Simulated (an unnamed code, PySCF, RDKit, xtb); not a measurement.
# Which structure has the formula GaSi2H6Cl?, part 2 of 2

Given the formula GaSi2H6Cl and nothing else, which arrangement of the atoms is the most stable in the gas at 298.15 K, and what are its properties?

xtb, the unnamed code and PySCF; isolated molecules. Earlier steps stand in the parts before.

### Step 12. c141c at CCSD(T)/def2-SVP

Input file input.yaml:

```yaml
crystal:
  periodic: [false, false, false]
  atoms:
    - {symbol: Cl, position_ang: [4.063013, 0.332917, -0.444699]}
    - {symbol: Ga, position_ang: [4.020785, -1.742788, -1.195904]}
    - {symbol: Si, position_ang: [0.352248, -0.530916, -1.582103]}
    - {symbol: Si, position_ang: [1.780444, -2.387578, -1.882284]}
    - {symbol: H, position_ang: [0.844833, 0.612757, -2.416711]}
    - {symbol: H, position_ang: [0.352503, -0.133732, -0.136841]}
    - {symbol: H, position_ang: [-1.051830, -0.868531, -1.996359]}
    - {symbol: H, position_ang: [1.805011, -2.832104, -3.320467]}
    - {symbol: H, position_ang: [1.327536, -3.561126, -1.054794]}
    - {symbol: H, position_ang: [5.442785, -2.436889, -1.155961]}
basis:
  gaussian: {orbitals: def2-SVP}
correlation: {method: ccsd_t, frozen_orbitals: {H: 0, Si: 5, Ga: 9, Cl: 5}}
```

Run with:

```
$ dft run input.yaml --threads 2 --pin off --max-ram 4350MiB --events-out events.jsonl --progress --plain --runs-dir runs
```

What it wrote, shortened:

```text
Warning: RAYON_NUM_THREADS=2 ignored (pool sized by the plan → 2); use --threads N
Functional definition: HF
  name "HF"
[...]
1126 factors; integrals over basis functions are off by at most 1.2e-3 eV
[...]
mean field -80643.22929380 eV, -2963.5840146029 hartree, gradient 1.9e-6 eV, S^2 0.000000; 0 other end points of the search recorded, 0 dependent functions left out
24 core orbitals not correlated: weight in the atoms' cores, before any rotation towards them, 1.000 or more for the frozen orbitals, at most 0.000 for the correlated occupied ones
reference -80643.22929380 eV, -2963.5840146029 hartree; 17, 17 occupied and 75, 75 virtual orbitals, 1126 factors
second order -14.79230826 eV of doubles, -0.00000000 eV of singles
cycle   1  -15.56241940 eV  change   -7.7e-1 eV  update   1.1e-1
[...]
cycle   9  -16.24279396 eV  change   -1.6e-5 eV  update   2.1e-5
perturbative correction -0.46774481 eV, -0.0171893047 hartree
Total energy: -80659.93983257 eV, -2964.1981155761 hartree
```

Wall time 6.9 s (2 threads of Intel Xeon 6975P-C (Granite Rapids), shared host).

### Step 13. Free energies and the winner

Energies in kcal/mol from c084c; G adds the thermal terms to the CCSD(T)/def2-SVP + MP2/def2-TZVPP - MP2/def2-SVP energy.

```csv
label,SMILES,spin,BLYP-D3(BJ)/def2-SVP,HF/def2-SVP,MP2/def2-SVP,CCSD(T)/def2-SVP + MP2/def2-TZVPP - MP2/def2-SVP,G,share at equilibrium,T1
c084c,[SiH3][Ga]([SiH3])[Cl],singlet,0.0,0.0,0.0,0.0,0.0,100.0 %,0.013
c141c,[SiH3][SiH2][GaH][Cl],singlet,3.3,3.2,2.5,3.3,4.8,< 0.1 %,0.013
c005d,Cl[SiH2][SiH2][GaH2],singlet,13.3,16.4,12.8,12.2,14.5,< 0.1 %,0.012
```

Lowest found: c084c, `[SiH3][Ga]([SiH3])[Cl]`, a singlet of point group C1. Bond lengths: Cl1–Ga2 2.214 Å, Ga2–Si3 2.441 Å, Ga2–Si4 2.441 Å, Si3–H5 1.502 Å, Si3–H6 1.503 Å, Si3–H7 1.502 Å, Si4–H8 1.502 Å, Si4–H9 1.502 Å, Si4–H10 1.503 Å. Some angles: Cl1–Ga2–Si3 111.8°, Cl1–Ga2–Si4 111.7°, Si3–Ga2–Si4 136.5°, Ga2–Si3–H5 109.9°, Ga2–Si3–H6 109.1°, Ga2–Si3–H7 111.8°, Ga2–Si4–H8 111.8°, Ga2–Si4–H9 109.8°, Ga2–Si4–H10 109.2°, H5–Si3–H6 108.6°.

```xyz
10

Cl   -3.2066   -0.5361   -1.2344
Ga   -1.3096   -0.4266   -0.0990
Si   -1.6818   -0.6146    2.3063
Si    0.6139   -0.1550   -1.5773
H    -2.7262    0.3729    2.7418
H    -2.1728   -2.0004    2.6200
H    -0.4216   -0.3664    3.0859
H     1.9106   -0.2040   -0.8199
H     0.6162   -1.2414   -2.6146
H     0.5164    1.1727   -2.2750
```

### Step 14. Density, orbitals and dipole (PBE0/def2-TZVPD)

Input file input.yaml:

```yaml
crystal:
  periodic: [false, false, false]
  atoms:
    - {symbol: Cl, position_ang: [-3.206626, -0.536112, -1.234402]}
    - {symbol: Ga, position_ang: [-1.309596, -0.426586, -0.098964]}
    - {symbol: Si, position_ang: [-1.681797, -0.614616, 2.306282]}
    - {symbol: Si, position_ang: [0.613923, -0.154964, -1.577314]}
    - {symbol: H, position_ang: [-2.726220, 0.372945, 2.741808]}
    - {symbol: H, position_ang: [-2.172761, -2.000357, 2.620032]}
    - {symbol: H, position_ang: [-0.421638, -0.366403, 3.085948]}
    - {symbol: H, position_ang: [1.910600, -0.204012, -0.819909]}
    - {symbol: H, position_ang: [0.616162, -1.241398, -2.614633]}
    - {symbol: H, position_ang: [0.516389, 1.172736, -2.275049]}
basis:
  gaussian:
    orbitals: def2-TZVPD
hamiltonian:
  xc: pbe0
output: {forces: true, orbitals: {seedname: orbitals}}
```

Run with:

```
$ dft run input.yaml --threads 2 --pin off --max-ram 4350MiB --events-out events.jsonl --progress --plain --runs-dir runs
```

What it wrote, shortened:

```text
Warning: RAYON_NUM_THREADS=2 ignored (pool sized by the plan → 2); use --threads N
Functional definition: PBE0
  name "PBE0"
[...]
1630 factors; their error is unknown
[...]
mean field -80738.30833654 eV, -2967.0781049767 hartree, gradient 4.3e-5 eV, S^2 0.000000; 0 other end points of the search recorded, 0 dependent functions left out
[...]
reference -80738.30838996 eV, -2967.0781069401 hartree; 41, 41 occupied and 199, 199 virtual orbitals, 1630 factors
[...]
Atom 5 at    -2.172761    -2.000357     2.620032 Å, force     0.092392     0.234513    -0.063334 eV/Å
Atom 6 at    -0.421638    -0.366403     3.085948 Å, force    -0.207899    -0.039871    -0.140879 eV/Å
Atom 7 at     1.910600    -0.204012    -0.819909 Å, force    -0.224554     0.006556    -0.118931 eV/Å
Atom 8 at     0.616162    -1.241398    -2.614633 Å, force    -0.004827     0.178021     0.188771 eV/Å
Atom 9 at     0.516389     1.172736    -2.275049 Å, force     0.012115    -0.223553     0.131017 eV/Å
Dipole moment:     0.427061     0.025749     0.256034 e Å
```

Wall time 7.5 s (2 threads of Intel Xeon 6975P-C (Granite Rapids), shared host); peak memory 0.93 GiB.

### Step 15. Frequencies after a tight-binding relaxation (GFN2-xTB)

Input file start.xyz:

```xyz
10
c084c
Cl    -3.206626    -0.536112    -1.234402
Ga    -1.309596    -0.426586    -0.098964
Si    -1.681797    -0.614616     2.306282
Si     0.613923    -0.154964    -1.577314
H     -2.726220     0.372945     2.741808
H     -2.172761    -2.000357     2.620032
H     -0.421638    -0.366403     3.085948
H      1.910600    -0.204012    -0.819909
H      0.616162    -1.241398    -2.614633
H      0.516389     1.172736    -2.275049
```

Run with:

```
$ xtb start.xyz --gfn 2 --ohess tight
```

What it wrote, shortened:

```text
[...]
         ::                     SUMMARY                     ::
         :::::::::::::::::::::::::::::::::::::::::::::::::::::
         :: total energy             -12.334171067934 Eh    ::
         :: gradient norm              0.000393101677 Eh/a0 ::
         :: HOMO-LUMO gap              3.236350784199 eV    ::
         ::.................................................::
         :: SCC energy               -12.391785180952 Eh    ::
         :: -> isotropic ES            0.026959423521 Eh    ::
         :: -> anisotropic ES          0.002569891057 Eh    ::
         :: -> anisotropic XC          0.004047571769 Eh    ::
         :: -> dispersion             -0.007026904524 Eh    ::
         :: repulsion energy           0.057614113017 Eh    ::
         :: add. restraining           0.000000000000 Eh    ::
         :: total charge              -0.000000000000 e     ::
         :::::::::::::::::::::::::::::::::::::::::::::::::::::
[...]
          | TOTAL ENERGY              -12.334171067963 Eh   |
          | TOTAL ENTHALPY            -12.277382322094 Eh   |
          | TOTAL FREE ENERGY         -12.325573516103 Eh   |
          | GRADIENT NORM               0.000393091170 Eh/α |
[...]
```

### Step 16. Electronic excitations (TD-B3LYP/def2-SVPD)

An in-house driver calls PySCF's response routines at TD-B3LYP/def2-SVPD; it has no typed input.

What it wrote:

```text
coarse grid: 41392 points
cycle   1  E = -2967.1835042435  dE = -6.834e-01  |g| = 5.842e-01  |ddm| = 3.299e+00
cycle   2  E = -2967.0840023306  dE =  9.950e-02  |g| = 8.998e-01  |ddm| = 1.633e+00
cycle   3  E = -2967.2433965929  dE = -1.594e-01  |g| = 6.117e-02  |ddm| = 1.064e+00
cycle   4  E = -2967.2443993275  dE = -1.003e-03  |g| = 3.131e-02  |ddm| = 1.231e-01
cycle   5  E = -2967.2446483205  dE = -2.490e-04  |g| = 2.437e-03  |ddm| = 4.021e-02
cycle   6  E = -2967.2446499267  dE = -1.606e-06  |g| = 7.947e-04  |ddm| = 5.052e-03
final grid: 81120 points
cycle   7  E = -2967.2446243319  dE = -6.526e-08  |g| = 7.784e-04  |ddm| = 3.686e-03
cycle   8  E = -2967.2446243102  dE =  2.173e-08  |g| = 8.787e-04  |ddm| = 2.516e-03
cycle   9  E = -2967.2446245136  dE = -2.034e-07  |g| = 1.190e-04  |ddm| = 1.301e-03
cycle  10  E = -2967.2446245154  dE = -1.787e-09  |g| = 7.990e-06  |ddm| = 8.817e-05
cycle  11  E = -2967.2446245154  dE = -3.456e-11  |g| = 2.959e-06  |ddm| = 1.662e-05
converged SCF energy = -2967.2446245154

Static polarisability (au): isotropic 114.883, principal 83.998 114.649 146.004

Singlet excitations
state   eV       nm        f      main configurations
  1   3.5961    344.8   0.00000   H->L 1.00
  2   5.1723    239.7   0.00001   H-2->L 0.99
  3   5.2897    234.4   0.00812   H-3->L 0.98
  4   5.3429    232.1   0.02618   H-1->L 0.96
  5   5.5628    222.9   0.09598   H->L+2 0.60, H->L+1 0.38
  6   5.8312    212.6   0.41874   H->L+1 0.54, H->L+2 0.38
  7   6.3015    196.8   0.00526   H->L+3 0.75, H-4->L 0.24
  8   6.3381    195.6   0.00012   H-5->L 0.99

Triplet excitations (Tamm-Dancoff, eV): 3.1533 4.7409 4.7688
```

The roots found:

```csv
excited state,energy (eV),strength
1,3.596,0.0000
2,5.172,0.0000
3,5.290,0.0081
4,5.343,0.0262
5,5.563,0.0960
6,5.831,0.4187
7,6.301,0.0053
8,6.338,0.0001
```

### Step 17. NMR shieldings (GIAO PBE0/pcSseg-1)

An in-house driver calls PySCF's response routines at GIAO PBE0/pcSseg-1; it has no typed input.

What it wrote:

```text
coarse grid: 41392 points
cycle   1  E = -2966.7040883328  dE = -7.237e-01  |g| = 9.947e-01  |ddm| = 2.829e+00
cycle   2  E = -2966.5879347173  dE =  1.162e-01  |g| = 1.274e+00  |ddm| = 1.438e+00
cycle   3  E = -2966.7974109140  dE = -2.095e-01  |g| = 1.062e-01  |ddm| = 9.911e-01
cycle   4  E = -2966.8000323524  dE = -2.621e-03  |g| = 3.991e-02  |ddm| = 1.572e-01
cycle   5  E = -2966.8004147523  dE = -3.824e-04  |g| = 4.792e-03  |ddm| = 4.484e-02
cycle   6  E = -2966.8004183217  dE = -3.569e-06  |g| = 1.034e-03  |ddm| = 5.711e-03
final grid: 81120 points
cycle   7  E = -2966.8004342609  dE = -1.107e-07  |g| = 8.917e-04  |ddm| = 2.615e-03
cycle   8  E = -2966.8004342713  dE = -1.040e-08  |g| = 9.843e-04  |ddm| = 2.259e-03
cycle   9  E = -2966.8004344714  dE = -2.001e-07  |g| = 1.928e-04  |ddm| = 1.074e-03
cycle  10  E = -2966.8004344749  dE = -3.502e-09  |g| = 9.287e-06  |ddm| = 1.041e-04
cycle  11  E = -2966.8004344749  dE = -1.728e-11  |g| = 4.158e-06  |ddm| = 1.624e-05
converged SCF energy = -2966.8004344749

GIAO shielding tensors (ppm)
atom      isotropic    diamagn.    paramagn.     s11        s22        s33       span
  0 Cl     704.893    1149.318    -444.425    335.587    717.927   1061.166    725.580
  1 Ga    1037.403    2639.737   -1602.334    537.350   1241.746   1333.114    795.764
  2 Si     458.362     878.869    -420.507    443.749    457.664    473.672     29.923
  3 Si     458.456     879.266    -420.810    444.288    457.175    473.904     29.616
  4 H       27.530      27.306       0.224     23.977     25.798     32.815      8.838
  5 H       27.542      27.246       0.296     24.232     25.609     32.786      8.554
  6 H       27.636      27.761      -0.125     24.034     25.665     33.210      9.176
  7 H       27.639      28.164      -0.525     24.033     25.666     33.218      9.185
  8 H       27.532      27.711      -0.179     24.011     25.774     32.810      8.800
  9 H       27.541      27.794      -0.253     24.192     25.641     32.790      8.598
```

Isotropic shieldings, averaged over atoms that the bond graph makes equivalent (absolute, not shifts):

```csv
atoms,shielding (ppm)
Cl1,704.9
Ga2,1037.4
"Si3, Si4",458.4
"H5, H6, H7, H8, H9, H10",27.57
```

### Step 18. The cation at the same geometry (PBE0/def2-TZVPD)

input.yaml: that of step 14 with these lines changed.

```diff
@@ -16,4 +16,7 @@
     orbitals: def2-TZVPD
+total_charge: 1
+magnetization:
+  spin_polarized: true
+  initial_magnetization: 1
 hamiltonian:
-  xc: pbe0
-output: {forces: true, orbitals: {seedname: orbitals}}
+  xc: {name: PBE0}
```

Run with:

```
$ dft run input.yaml --threads 2 --pin off --max-ram 4350MiB --events-out events.jsonl --progress --plain --runs-dir runs
```

What it wrote, shortened:

```text
Warning: RAYON_NUM_THREADS=2 ignored (pool sized by the plan → 2); use --threads N
Functional definition: PBE0
  name "PBE0"
[...]
1630 factors; their error is unknown
[...]
mean field -80729.21596130 eV, -2966.7439663497 hartree, gradient 2.9e-5 eV, S^2 0.757769; 0 other end points of the search recorded, 0 dependent functions left out
reference -80729.21601230 eV, -2966.7439682239 hartree; 41, 40 occupied and 199, 200 virtual orbitals, 1630 factors
Total energy: -80729.21601230 eV, -2966.7439682239 hartree
```

It took 11 s on 2 threads of Intel Xeon 6975P-C (Granite Rapids), shared host; peak memory 1.2 GiB.

Difference from the parent: 9.09 eV.

### Step 19. The anion at the same geometry (PBE0/def2-TZVPD)

input.yaml: that of step 18 with these lines changed.

```diff
@@ -16,3 +16,2 @@
     orbitals: def2-TZVPD
-total_charge: 1
 magnetization:
@@ -20,3 +19,6 @@
   initial_magnetization: 1
+total_charge: -1
 hamiltonian:
   xc: {name: PBE0}
+scf:
+  lower_state_search: "off"
```

Run with:

```
$ dft run input.yaml --threads 2 --pin off --max-ram 4350MiB --events-out events.jsonl --progress --plain --runs-dir runs
```

What it wrote, shortened:

```text
Warning: RAYON_NUM_THREADS=2 ignored (pool sized by the plan → 2); use --threads N
Functional definition: PBE0
  name "PBE0"
[...]
1630 factors; their error is unknown
[...]
mean field -80739.28059805 eV, -2967.1138349283 hartree, gradient 9.4e-6 eV, S^2 0.755066; 0 other end points of the search recorded, 0 dependent functions left out
reference -80739.28065653 eV, -2967.1138370773 hartree; 42, 41 occupied and 198, 199 virtual orbitals, 1630 factors
Total energy: -80739.28065653 eV, -2967.1138370773 hartree
Checks for a lower state left out: stability, starts, cluster_reference, orbital_swaps, neighbouring_geometries, increment
```

Run time: 7.8 s. Hardware: 2 threads of Intel Xeon 6975P-C (Granite Rapids), shared host; peak memory 1 GiB.

Parent less the species with the added electron: 0.97 eV.

### Step 20. The triplet at the same geometry (PBE0/def2-TZVPD)

input.yaml: that of step 19 with these lines changed.

```diff
@@ -18,7 +18,4 @@
   spin_polarized: true
-  initial_magnetization: 1
-total_charge: -1
+  initial_magnetization: 2
 hamiltonian:
-  xc: {name: PBE0}
-scf:
-  lower_state_search: "off"
+  xc: pbe0
```

Run with:

```
$ dft run input.yaml --threads 2 --pin off --max-ram 4350MiB --events-out events.jsonl --progress --plain --runs-dir runs
```

What it wrote, shortened:

```text
Warning: RAYON_NUM_THREADS=2 ignored (pool sized by the plan → 2); use --threads N
Functional definition: PBE0
  name "PBE0"
[...]
1630 factors; their error is unknown
[...]
mean field -80735.12500658 eV, -2966.9611197587 hartree, gradient 6.1e-5 eV, S^2 2.005721; 2 other end points of the search recorded, 0 dependent functions left out
reference -80735.12505918 eV, -2966.9611216918 hartree; 42, 40 occupied and 198, 200 virtual orbitals, 1630 factors
Total energy: -80735.12505918 eV, -2966.9611216918 hartree
```

Run time: 15 s. Hardware: 2 threads of Intel Xeon 6975P-C (Granite Rapids), shared host; peak memory 1.2 GiB.

It lies 3.18 eV above the singlet.

### Step 21. What came out

The summary covers parts 1 to 2.

| quantity | value |
| --- | --- |
| lowest structure found | [SiH3][Ga]([SiH3])[Cl], singlet, C1 |
| next finalist | [SiH3][SiH2][GaH][Cl], singlet, 4.8 kcal/mol higher in G |
| share at equilibrium, among the finalists | 100.0 % |
| funnel | 29 starts, 18 minima at GFN2-xTB, 10 screening runs, 2 rescued, 6 relaxed, 3 ranked |
| harmonic wavenumbers, lowest and highest (BLYP-D3(BJ)/def2-SVP) | 20 and 2162 cm⁻¹ |
| rotational constants, same geometry | 0.07161, 0.04938, 0.02985 cm⁻¹ |
| dipole moment (PBE0/def2-TZVPD) | 2.39 D |
| HOMO energy (PBE0/def2-TZVPD) | -7.39 eV |
| LUMO energy (PBE0/def2-TZVPD) | -2.44 eV |
| HOMO–LUMO gap (PBE0/def2-TZVPD) | 4.95 eV |
| lowest excitation (TD-B3LYP/def2-SVPD) | 3.60 eV (f = 0.000) |
| strongest of the states computed, same level | 5.83 eV (f = 0.419) |
| lowest triplet excitation, same level, Tamm-Dancoff | 3.15 eV |
| vertical ionisation energy | 9.09 eV |
| vertical electron affinity | 0.97 eV |
| vertical triplet less singlet | +3.18 eV |

The lowest structure found is `[SiH3][Ga]([SiH3])[Cl]`. The margin of 4.8 kcal/mol over the next finalist is beyond the usual error of the last level; it says nothing of structures that weren't ranked. BLYP-D3(BJ)/def2-SVP, HF/def2-SVP and MP2/def2-SVP already put its bonding pattern lowest among the structures in one piece. 3 minima inside the window were never screened. The search is not exhaustive (a finite list of starts, one conformer a finalist), so a lower isomer can't be ruled out. Patterns outside the rules of the enumeration were met only by chance.
